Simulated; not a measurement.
**Nb3Cl: one candidate structure**

Aim: relax Nb3Cl from this start, anti-ReO3 type (Pm-3m, No. 221), and see where it ends.

Program: an electronic-structure code. Level of theory: DFT PBE, scalar-relativistic, plane waves, PAW. These are calculated values, not measurements.

2 further runs of the same task are left out: 1 that didn't finish, 1 set aside as unsound or not needed.

## 1. The starting structure

The structure is cubic, space group Pm-3m (No. 221). The conventional cell has a = 4.528 Å, b = 4.528 Å, c = 4.528 Å, α = 90.00°, β = 90.00°, γ = 90.00°. Nb (site symmetry 4/mmm) is surrounded by 2 Cl at 2.26 Å. Cl (site symmetry m-3m) is surrounded by 6 Nb at 2.26 Å.

Coordinates:

```
CELL_PARAMETERS angstrom
4.52786 0.00000 0.00000
0.00000 4.52786 0.00000
0.00000 0.00000 4.52786
ATOMIC_POSITIONS crystal
Nb 0.50000 0.00000 0.00000
Nb 0.00000 0.50000 0.00000
Nb 0.00000 0.00000 0.50000
Cl 0.00000 0.00000 0.00000
```

## 2. Probe: one point at the start

input.yaml

```yaml
crystal:
  lattice:
    - [4.5278589554, 0.0, 0.0]
    - [0.0, 4.5278589554, 0.0]
    - [0.0, 0.0, 4.5278589554]
  atoms:
    - { symbol: Nb, position: [0.5, 0.0, 0.0] }
    - { symbol: Nb, position: [0.0, 0.5, 0.0] }
    - { symbol: Nb, position: [0.0, 0.0, 0.5] }
    - { symbol: Cl, position: [0.0, 0.0, 0.0] }
basis:
  ecutwfc: 420
kpoints:
  mp_grid: { grid: [4, 4, 4] }
hamiltonian:
  xc: pbe
scf:
  occupations: { method: gaussian, width: 0.1 }
  lower_state_search: "off"
output:
  forces: true
  stress: true
  eigenvalues: true
```

Launch:

```sh
> dft run input.yaml --threads 1 --pin off --max-ram 2560MiB --backend cpu --events-out ev --progress --plain --runs-dir out
```

Output (excerpt; [...] marks lines left out):

```text
Warning: RAYON_NUM_THREADS=1 ignored (pool sized by the plan → 1); use --threads N
[...]
Pseudopotentials: kind: paw
Pseudopotential: Nb, paw, valence charge 13, recommended cutoff 420 eV (normal), Nb.paw
Pseudopotential: Cl, paw, valence charge 7, recommended cutoff 420 eV (normal), Cl.paw
Functional definition: PBE
[...]
Crystal: 4 atoms, lattice volume = 92.828 Å³
Basis set: ecut = 420 eV, 1839 PW (Γ), exchange–correlation on 64×64×64 points (8 copies of the dense FFT grid, shifted against one another)
Bands: 28, of which v1, the nominal top of the filled ones, is band 23 counted from 1 (22 counted from 0)
Symmetry: 48 space group operations
Space group: Pm-3m (ITA 221), of the structure as read, at distance tolerance 4.5e-5 Å
k-points: 10 of 64
[...]
SCF iter   1: F=—  HF=-14730.513865 eV  |F-HF|=—  |Δ(HF+E_count)|=         —  Δρ=1.23e-2  dr2=2.16e-1  ethr=1.77e-3  ⟨swp⟩=5.5  Hψ=1198  notcnv=0
[...]
SCF iter   7: F=-14730.458383 eV  HF=-14730.458383 eV  |F-HF|=1.46e-8  |Δ(HF+E_count)|=   2.10e-7  Δρ=4.64e-6  dr2=2.53e-8  ethr=2.17e-10  ⟨swp⟩=6.6  Hψ=1175  notcnv=0
[...]
SCF converged after 7 iterations
Free energy (F): -14730.458383 eV
[...]
E sigma→0 (E₀):  -14730.442070 eV
Entropy (-TS):   -0.032625 eV (-8.156 meV/atom)
Fermi energy:    11.433868 eV
[...]
--- Forces (eV/Å), atoms counted from 1 ---
  atom   1  Nb    -0.00000000    -0.00000000     0.00000000
  atom   2  Nb     0.00000000    -0.00000000    -0.00000000
  atom   3  Nb     0.00000000     0.00000000     0.00000000
  atom   4  Cl    -0.00000000     0.00000000    -0.00000000
[...]
--- Stress (GPa, compression-positive) ---
        2.816425       0.000000       0.000000
        0.000000       2.816425       0.000000
        0.000000       0.000000       2.816425
  P = ⅓ Tr σ = 2.8164 GPa (28.164 kbar)
--- Band table (eV; the first three rows and the last of 10) ---
[...]
```

Run time: 2.2 s. Hardware: 1 thread of Intel Xeon Platinum 8488C (Sapphire Rapids), shared host; peak memory 0.36 GiB.

Read-out: pressure 2.8 GPa, largest force 0.00 eV/Å, gap on this mesh none (metal). By this gap the next run takes a mesh of 10×10×10.

## 3. The relaxation

Changes to input.yaml since step 2:

```diff
@@ -13,3 +13,3 @@
 kpoints:
-  mp_grid: { grid: [4, 4, 4] }
+  mp_grid: { grid: [10, 10, 10] }
 hamiltonian:
@@ -18,3 +18,2 @@
   occupations: { method: gaussian, width: 0.1 }
-  lower_state_search: "off"
 output:
@@ -23 +22,6 @@
   eigenvalues: true
+relax:
+  adjacent_minimum: "off"
+  f_tol: 0.01
+  max_steps: 80
+  cell: { stress_tol: 0.05 }
```

Launch:

```sh
> dft run input.yaml --threads 1 --pin off --max-ram 2560MiB --backend cpu --events-out ev --progress --plain --runs-dir out
```

Output:

```text
Warning: RAYON_NUM_THREADS=1 ignored (pool sized by the plan → 1); use --threads N
Engine: dft, x86_64-unknown-linux-gnu
[... 4 set-up lines as earlier in the session ...]
  parameter kappa = 0.804
  parameter beta = 0.06672455060314922
  exchange = pbe_x(kappa = kappa, mu = beta*pi^2/3)
  correlation = pbe_c(beta = beta)
Crystal: 4 atoms, lattice volume = 92.828 Å³
Basis set: ecut = 420 eV, 1839 PW (Γ), exchange–correlation on 64×64×64 points (8 copies of the dense FFT grid, shifted against one another)
Bands: 28, of which v1, the nominal top of the filled ones, is band 23 counted from 1 (22 counted from 0)
[... 2 set-up lines as earlier in the session ...]
k-points: 56 of 1000
Non-local potential: Nb, projectors of the file, l = 0: 3, l = 1: 2, l = 2: 2, l = 3: 1
Non-local potential: Cl, projectors of the file, l = 0: 2, l = 1: 2, l = 2: 2
PAW form: soft (Blöchl's): semilocal exchange-correlation on the pseudo side does not see the compensation charge
PAW one-centre angular grid: Nb, 590 points (default); XC on 64 Gauss nodes
PAW one-centre angular grid: Cl, 110 points (default); XC on 64 Gauss nodes
Initial density: superposition of atomic densities (neutral atoms: chi_scale 0, normalization atom), corrected by the library's trained network
Initial wavefunctions: pseudopotential atomic-orbital guess
Functional: x = pbe(κ = 0.804, μ = 0.2195149727645171), c = pbe(β = 0.06672455060314922)
SCF iter   1: F=—  HF=-14730.475557 eV  |F-HF|=—  |Δ(HF+E_count)|=         —  Δρ=1.25e-2  dr2=2.73e-1  ethr=1.77e-3  ⟨swp⟩=5.6  Hψ=6703  notcnv=0
preconditioner: auto → LDOS  [metal: Δε(μ)=0.010 eV  Ē_g=4.572 eV  σ=0.100 eV  W_gap=0.06  n_scr=26 (ndim 8)  ℏωp=17.2 eV  f_vac=0.019  D(μ)=8.16/eV (n_scr^D=92)  β→1.0]
SCF iter   2: F=—  HF=-14730.408502 eV  |F-HF|=—  |Δ(HF+E_count)|=   6.71e-2  Δρ=7.72e-3  dr2=2.75e-2  ethr=5.94e-4  ⟨swp⟩=2.6  Hψ=3182  notcnv=0  defer=10
SCF iter   3: F=—  HF=-14730.408806 eV  |F-HF|=—  |Δ(HF+E_count)|=   3.04e-4  Δρ=3.05e-3  dr2=9.95e-3  ethr=5.97e-5  ⟨swp⟩=2.2  Hψ=2763  notcnv=0  defer=10
SCF iter   4: F=—  HF=-14730.406623 eV  |F-HF|=—  |Δ(HF+E_count)|=   2.18e-3  Δρ=5.93e-4  dr2=2.67e-4  ethr=2.16e-5  ⟨swp⟩=2.7  Hψ=2678  notcnv=0  defer=10
SCF iter   5: F=—  HF=-14730.406577 eV  |F-HF|=—  |Δ(HF+E_count)|=   4.56e-5  Δρ=9.85e-5  dr2=4.09e-6  ethr=5.81e-7  ⟨swp⟩=2.4  Hψ=2769  notcnv=0  defer=10
SCF iter   6: F=—  HF=-14730.406718 eV  |F-HF|=—  |Δ(HF+E_count)|=   1.41e-4  Δρ=1.73e-5  dr2=1.78e-7  ethr=8.89e-9  ⟨swp⟩=2.0  Hψ=2769  notcnv=0  defer=10
SCF iter   7: F=-14730.406718 eV  HF=-14730.406718 eV  |F-HF|=8.91e-9  |Δ(HF+E_count)|=   4.81e-8  Δρ=4.45e-6  dr2=2.04e-8  ethr=2.17e-10  ⟨swp⟩=6.2  Hψ=6124  notcnv=0
SCF 1 converged in 7 iterations: F = -14730.406718 eV  dr2 = 2.04e-8
relax step   1: F+E_penalty+E_count = -14730.40671803 eV  Δ(F+E_penalty+E_count) = +0.000e0 eV  max|allowed force component| = 2.067e-29 eV/Å  Δτ_max = 0.0000 Å  P = +2.809 GPa  Ω = 92.828 Å³  (7 SCF iters, dr2 threshold 1.00e-7 eV, accepted)
Crystal: 4 atoms, lattice volume = 95.422 Å³
Basis set: ecut = 420 eV, 1863 PW (Γ), exchange–correlation on 64×64×64 points (8 copies of the dense FFT grid, shifted against one another)
Initial density: handed on by an earlier stage of this run
Initial wavefunctions: those handed on with the density
iter 1 solved again at ethr=5.27e-6 eV; its pass at ethr=3.10e-3 eV (dr2=2.42e-3 eV) is discarded
SCF iter   1: F=—  HF=-14730.425555 eV  |F-HF|=—  |Δ(HF+E_count)|=         —  Δρ=1.34e-3  dr2=2.40e-3  ethr=5.27e-6  ⟨swp⟩=2.0  Hψ=8725  notcnv=0
preconditioner: auto → LDOS  [metal: Δε(μ)=0.017 eV  Ē_g=4.604 eV  σ=0.100 eV  W_gap=0.10  n_scr=26 (ndim 8)  ℏωp=17.0 eV  f_vac=0.021  D(μ)=8.55/eV (n_scr^D=92)  β→1.0]
SCF iter   2: F=—  HF=-14730.425204 eV  |F-HF|=—  |Δ(HF+E_count)|=   3.51e-4  Δρ=7.16e-4  dr2=3.20e-4  ethr=5.21e-6  ⟨swp⟩=2.0  Hψ=2177  notcnv=0
SCF iter   3: F=—  HF=-14730.425353 eV  |F-HF|=—  |Δ(HF+E_count)|=   1.49e-4  Δρ=2.80e-4  dr2=8.52e-5  ethr=6.95e-7  ⟨swp⟩=2.8  Hψ=2949  notcnv=0
SCF iter   4: F=—  HF=-14730.425341 eV  |F-HF|=—  |Δ(HF+E_count)|=   1.19e-5  Δρ=8.47e-5  dr2=8.30e-6  ethr=1.85e-7  ⟨swp⟩=2.6  Hψ=2653  notcnv=0
SCF iter   5: F=-14730.425339 eV  HF=-14730.425339 eV  |F-HF|=9.78e-8  |Δ(HF+E_count)|=   1.91e-6  Δρ=1.32e-5  dr2=1.63e-7  ethr=8.70e-10  ⟨swp⟩=3.8  Hψ=6826  notcnv=0
SCF 2 converged in 5 iterations: F = -14730.425339 eV  dr2 = 1.63e-7
relax step   2: F+E_penalty+E_count = -14730.42533862 eV  Δ(F+E_penalty+E_count) = -1.862e-2 eV  max|allowed force component| = 5.958e-30 eV/Å  Δτ_max = 0.0000 Å  P = -0.392 GPa  Ω = 95.422 Å³  energy of the carried Pulay correction = -2.711e-4 eV  (5 SCF iters, dr2 threshold 4.00e-7 eV, accepted)
Crystal: 4 atoms, lattice volume = 95.097 Å³
iter 1 solved again at ethr=6.71e-8 eV; its pass at ethr=3.10e-3 eV (dr2=3.09e-5 eV) is discarded
SCF iter   1: F=—  HF=-14730.425616 eV  |F-HF|=—  |Δ(HF+E_count)|=         —  Δρ=1.63e-4  dr2=3.07e-5  ethr=6.71e-8  ⟨swp⟩=2.6  Hψ=8592  notcnv=0
preconditioner: auto → LDOS  [metal: Δε(μ)=0.018 eV  Ē_g=4.629 eV  σ=0.100 eV  W_gap=0.10  n_scr=26 (ndim 8)  ℏωp=17.0 eV  f_vac=0.020  D(μ)=8.51/eV (n_scr^D=92)  β→1.0]
SCF iter   2: F=—  HF=-14730.425792 eV  |F-HF|=—  |Δ(HF+E_count)|=   1.76e-4  Δρ=9.25e-5  dr2=5.48e-6  ethr=6.67e-8  ⟨swp⟩=2.0  Hψ=2165  notcnv=0
SCF iter   3: F=—  HF=-14730.425791 eV  |F-HF|=—  |Δ(HF+E_count)|=   8.11e-7  Δρ=3.21e-5  dr2=1.05e-6  ethr=1.19e-8  ⟨swp⟩=3.0  Hψ=2971  notcnv=0
SCF iter   4: F=-14730.425791 eV  HF=-14730.425791 eV  |F-HF|=1.51e-7  |Δ(HF+E_count)|=   8.61e-8  Δρ=1.28e-5  dr2=2.13e-7  ethr=8.37e-10  ⟨swp⟩=4.0  Hψ=5003  notcnv=0
SCF 3 converged in 4 iterations: F = -14730.425791 eV  dr2 = 2.13e-7
relax step   3: F+E_penalty+E_count = -14730.42579113 eV  Δ(F+E_penalty+E_count) = -4.525e-4 eV  max|allowed force component| = 7.100e-30 eV/Å  Δτ_max = 0.0000 Å  P = -0.019 GPa  Ω = 95.097 Å³  energy of the carried Pulay correction = -2.374e-4 eV  (4 SCF iters, dr2 threshold 3.85e-7 eV, accepted)
Initial wavefunctions: pseudopotential atomic-orbital guess (no wavefunctions were taken with the density)
iter 1 solved again at ethr=3.56e-7 eV; its pass at ethr=3.10e-3 eV (dr2=1.64e-4 eV) is discarded
SCF iter   1: F=—  HF=-14730.425842 eV  |F-HF|=—  |Δ(HF+E_count)|=         —  Δρ=4.24e-5  dr2=3.52e-7  ethr=3.56e-7  ⟨swp⟩=3.2  Hψ=10753  notcnv=0
preconditioner: auto → LDOS  [metal: Δε(μ)=0.018 eV  Ē_g=4.628 eV  σ=0.100 eV  W_gap=0.10  n_scr=26 (ndim 8)  ℏωp=17.0 eV  f_vac=0.020  D(μ)=8.51/eV (n_scr^D=92)  β→1.0]
SCF iter   2: F=—  HF=-14730.426034 eV  |F-HF|=—  |Δ(HF+E_count)|=   1.92e-4  Δρ=1.70e-5  dr2=1.36e-7  ethr=7.66e-10  ⟨swp⟩=3.0  Hψ=3290  notcnv=0
SCF iter   3: F=—  HF=-14730.426034 eV  |F-HF|=—  |Δ(HF+E_count)|=   1.56e-8  Δρ=5.19e-6  dr2=1.86e-8  ethr=2.95e-10  ⟨swp⟩=2.7  Hψ=2911  notcnv=0
SCF iter   4: F=—  HF=-14730.426034 eV  |F-HF|=—  |Δ(HF+E_count)|=   7.16e-9  Δρ=1.71e-6  dr2=2.64e-9  ethr=4.04e-11  ⟨swp⟩=2.5  Hψ=2380  notcnv=0
SCF iter   5: F=—  HF=-14730.426034 eV  |F-HF|=—  |Δ(HF+E_count)|=  1.67e-10  Δρ=6.64e-7  dr2=2.69e-10  ethr=5.73e-12  ⟨swp⟩=2.7  Hψ=2964  notcnv=0
SCF iter   6: F=-14730.426034 eV  HF=-14730.426034 eV  |F-HF|=1.46e-11  |Δ(HF+E_count)|=  3.64e-12  Δρ=1.15e-7  dr2=1.25e-11  ethr=1.00e-12  ⟨swp⟩=3.5  Hψ=6052  notcnv=0
SCF 4 converged in 6 iterations: F = -14730.426034 eV  dr2 = 1.25e-11
relax step   4: F+E_penalty+E_count = -14730.42603360 eV  Δ(F+E_penalty+E_count) = -2.425e-4 eV  max|allowed force component| = 3.961e-30 eV/Å  Δτ_max = 0.0000 Å  P = -0.018 GPa  Ω = 95.097 Å³  stress off target by 1.81e-2 GPa  SCF on the basis re-selected at this cell (its energy is not comparable with the rows above)  (6 SCF iters)
basis re-selected at this cell: Δ(F+E_penalty+E_count) = -2.425e-4 eV, ΔP = +0.001 GPa vs the last step (what re-selecting the basis moved, of the pressure what is left beyond the Pulay correction that the steps carried, after the strain that the cell walked since its last selection, with what the two solves' SCF thresholds leave and, on support functions, any second-order correction that the steps lacked; it is no measure of the basis error at this ecutwfc). This SCF's stress stands 1.81e-2 GPa from its target on what of the cell is left free (relax.cell.stress_tol is 5.00e-2 GPa) and its largest allowed force component is 3.96e-30 eV/Å (relax.f_tol is 1.00e-2 eV/Å): within both
SCF converged after 6 iterations
Free energy (F): -14730.426034 eV
Harris-Foulkes:  -14730.426034 eV  (|F-HF|=1.46e-11)
Internal energy: -14730.383478 eV  (E = F + TS)
E sigma→0 (E₀):  -14730.404756 eV
Entropy (-TS):   -0.042556 eV (-10.639 meV/atom)
Fermi energy:    11.101772 eV
--- Per-component energies (eV) ---
  E_band       = -496.945899
  E_kinetic    = 1346.271729
  E_local      = -3752.567482  (includes V_loc(G=0)·N_el)
  E_nonlocal   = 392.437920
  E_hartree    = 1296.753675
  E_xc         = -629.411035
  E_vxc        = -755.544949  (∫ρ·V_xc dr)
  E_paw        = -9881.174418  (= ΣΔE_a)
  E_vpaw       = -321.050568  (= ΣTr[D̂ρ^β])
  E_aug_tail   = 0.000107  (compensation charges beyond the density's cutoff)
  E_ewald      = -3502.693974
  E_smearing   = -0.042556  (= −TS)
  E_closure    = -0.000000  (closes the sum)
  Σ components = -14730.426034   (vs F -14730.426034, Δ=0.00e0)
--- Forces (eV/Å), atoms counted from 1 ---
  atom   1  Nb     0.00000000    -0.00000000    -0.00000000
  atom   2  Nb     0.00000000    -0.00000000     0.00000000
  atom   3  Nb    -0.00000000    -0.00000000    -0.00000000
  atom   4  Cl     0.00000000    -0.00000000     0.00000000
  max |Σ_I F_I| component: 5.19e-30 eV/Å
--- Stress (GPa, compression-positive) ---
       -0.018082       0.000000       0.000000
        0.000000      -0.018082      -0.000000
        0.000000      -0.000000      -0.018082
  P = ⅓ Tr σ = -0.0181 GPa (-0.181 kbar)
--- Band table (eV; the first three rows and the last of 56) ---
  k-point 0: bands = ["-44.1438", "-44.0568", "-44.0568", "-20.6531", "-20.6531", "-20.6531", "-20.0335", "-20.0335", "-20.0335", "-20.0085", "-20.0085", "-20.0085", "-9.6867", "3.6618", "3.6618", "3.6618", "7.4782", "7.9237", "7.9237", "7.9237", "9.5200", "9.5200", "10.8168", "10.8168", "12.4399", "12.4399", "12.4399", "14.3278"]
  k-point 1: bands = ["-44.1419", "-44.0586", "-44.0568", "-20.6535", "-20.6494", "-20.6494", "-20.0353", "-20.0353", "-20.0339", "-20.0182", "-20.0108", "-20.0108", "-9.6281", "3.3807", "3.6226", "3.6226", "7.5664", "7.9401", "8.0404", "8.0404", "9.5409", "9.6018", "10.8209", "11.0561", "12.3911", "12.4053", "12.4053", "14.1203"]
  k-point 2: bands = ["-44.1365", "-44.0639", "-44.0567", "-20.6545", "-20.6393", "-20.6393", "-20.0435", "-20.0417", "-20.0417", "-20.0351", "-20.0152", "-20.0152", "-9.4706", "2.7242", "3.5260", "3.5260", "7.8128", "7.9845", "8.3557", "8.3557", "9.5646", "9.8384", "10.8319", "11.5431", "12.2640", "12.3220", "12.3220", "13.6618"]
  k-point 55: bands = ["-44.0847", "-44.0847", "-44.0847", "-21.2868", "-20.3016", "-20.3016", "-20.2340", "-20.2340", "-20.2340", "-19.9052", "-19.9052", "-19.9052", "-7.7063", "0.8234", "0.8234", "0.8234", "9.1452", "10.3942", "10.3942", "10.3942", "10.7217", "10.7217", "10.7217", "12.2731", "12.2731", "12.2731", "13.0898", "13.0898"]
--- Relaxed structure (3 steps of the walk, 3 accepted, 1 SCFs on fresh bases) ---
  F+E_penalty+E_count = -14730.42603360 eV   max|allowed force component| = 3.961e-30 eV/Å   (the final SCF, on the basis selected at the relaxed cell)
  cell:  # Å, volume = 95.0968 Å³
    - [4.564451829768182, -1.1234591342258872e-34, -3.2098832406453932e-34]
    - [1.604941620322697e-35, 4.564451829768182, 0.0]
    - [1.2839532962581574e-34, 0.0, 4.564451829768182]
  atoms:
    - { symbol: Nb, position: [0.5, -7.615336070066548e-38, 1.3846065580484223e-38] }
    - { symbol: Nb, position: [-2.769213116378654e-38, 0.5, -4.153819674628398e-38] }
    - { symbol: Nb, position: [-2.4922918048777846e-37, 3.3922860676519782e-37, 0.5] }
    - { symbol: Cl, position: [-1.3846065582054365e-37, -1.0384549186928632e-37, 6.923032790966735e-38] }
```

It took 27 s on 1 thread of Intel Xeon Platinum 8488C (Sapphire Rapids), shared host; peak memory 0.46 GiB.

The steps of the relaxation:

| step | E - E(step 1) (eV/cell) | largest force component (eV/Å) | pressure (GPa) | volume (Å³) |
| --- | --- | --- | --- | --- |
| 1 | 0.0000 | 0.0000 | 2.81 | 92.83 |
| 2 | -0.0186 | 0.0000 | -0.39 | 95.42 |
| 3 | -0.0191 | 0.0000 | -0.02 | 95.10 |
| 4 | -0.0193 | 0.0000 | -0.02 | 95.10 |

Step 1 is the start. Step 4 repeats the geometry before it on a plane-wave basis chosen anew for that cell, so its energy need not be comparable with the rows above.

|  | before | after | change |
| --- | --- | --- | --- |
| a (Å) | 4.528 | 4.564 | +0.8 % |
| b (Å) | 4.528 | 4.564 | +0.8 % |
| c (Å) | 4.528 | 4.564 | +0.8 % |
| volume (Å³/atom) | 23.21 | 23.77 | +2.4 % |
| shortest distance (Å) | 2.264 | 2.282 | +0.8 % |
| space group (0.01 Å) | Pm-3m | Pm-3m | same |

Forces and stress were held to the start's 48 operations: a distortion of lower symmetry was not tested.

## 4. Stability test: the unmoved cell on a coarse mesh

input.yaml

```yaml
crystal:
  lattice:
    - [-4.5644518298, 0.0, 0.0]
    - [0.0, 0.0, -4.5644518298]
    - [0.0, -9.1289036595, 0.0]
  atoms:
    - { symbol: Nb, position: [0.5, 1.0, 0.5] }
    - { symbol: Nb, position: [0.5, 1.0, 0.0] }
    - { symbol: Nb, position: [0.0, 0.0, 0.75] }
    - { symbol: Nb, position: [0.0, 0.0, 0.25] }
    - { symbol: Nb, position: [0.0, 0.5, 1.0] }
    - { symbol: Nb, position: [0.0, 0.5, 0.5] }
    - { symbol: Cl, position: [0.0, 1.0, 0.5] }
    - { symbol: Cl, position: [0.0, 1.0, 0.0] }
basis:
  ecutwfc: 420
kpoints:
  mp_grid: { grid: [6, 6, 4] }
hamiltonian:
  xc: pbe
scf:
  occupations: { method: gaussian, width: 0.1 }
output:
  forces: true
  stress: true
  eigenvalues: true
```

Launch:

```sh
> dft run input.yaml --threads 1 --pin off --max-ram 2560MiB --backend cpu --events-out ev --progress --plain --runs-dir out
```

Output (excerpt; [...] marks lines left out):

```text
[...]
SCF converged after 7 iterations
Free energy (F): -29460.848379 eV
[...]
E sigma→0 (E₀):  -29460.802609 eV
Entropy (-TS):   -0.091541 eV (-11.443 meV/atom)
Fermi energy:    11.102452 eV
[...]
--- Forces (eV/Å), atoms counted from 1 ---
  atom   1  Nb    -0.00000000     0.00000000     0.00000000
  atom   2  Nb    -0.00000000     0.00000000     0.00000000
  atom   3  Nb     0.00000000     0.00000000     0.00000000
  atom   4  Nb     0.00000000     0.00000000     0.00000000
  atom   5  Nb    -0.00000000     0.00000000     0.00000000
  atom   6  Nb    -0.00000000     0.00000000     0.00000000
  atom   7  Cl     0.00000000     0.00000000    -0.00000000
  atom   8  Cl     0.00000000     0.00000000    -0.00000000
[...]
--- Stress (GPa, compression-positive) ---
       -0.082956       0.000000       0.000000
        0.000000       0.063850       0.000000
        0.000000       0.000000      -0.082956
  P = ⅓ Tr σ = -0.0340 GPa (-0.340 kbar)
--- Band table (eV; the first three rows and the last of 30) ---
[...]
```

It took 15 s on 1 thread of Intel Xeon Platinum 8488C (Sapphire Rapids), shared host; peak memory 0.58 GiB.

The cell is 2 times the relaxed one, so that distortions of longer period can show.

(Continued in part 2 of 2.)
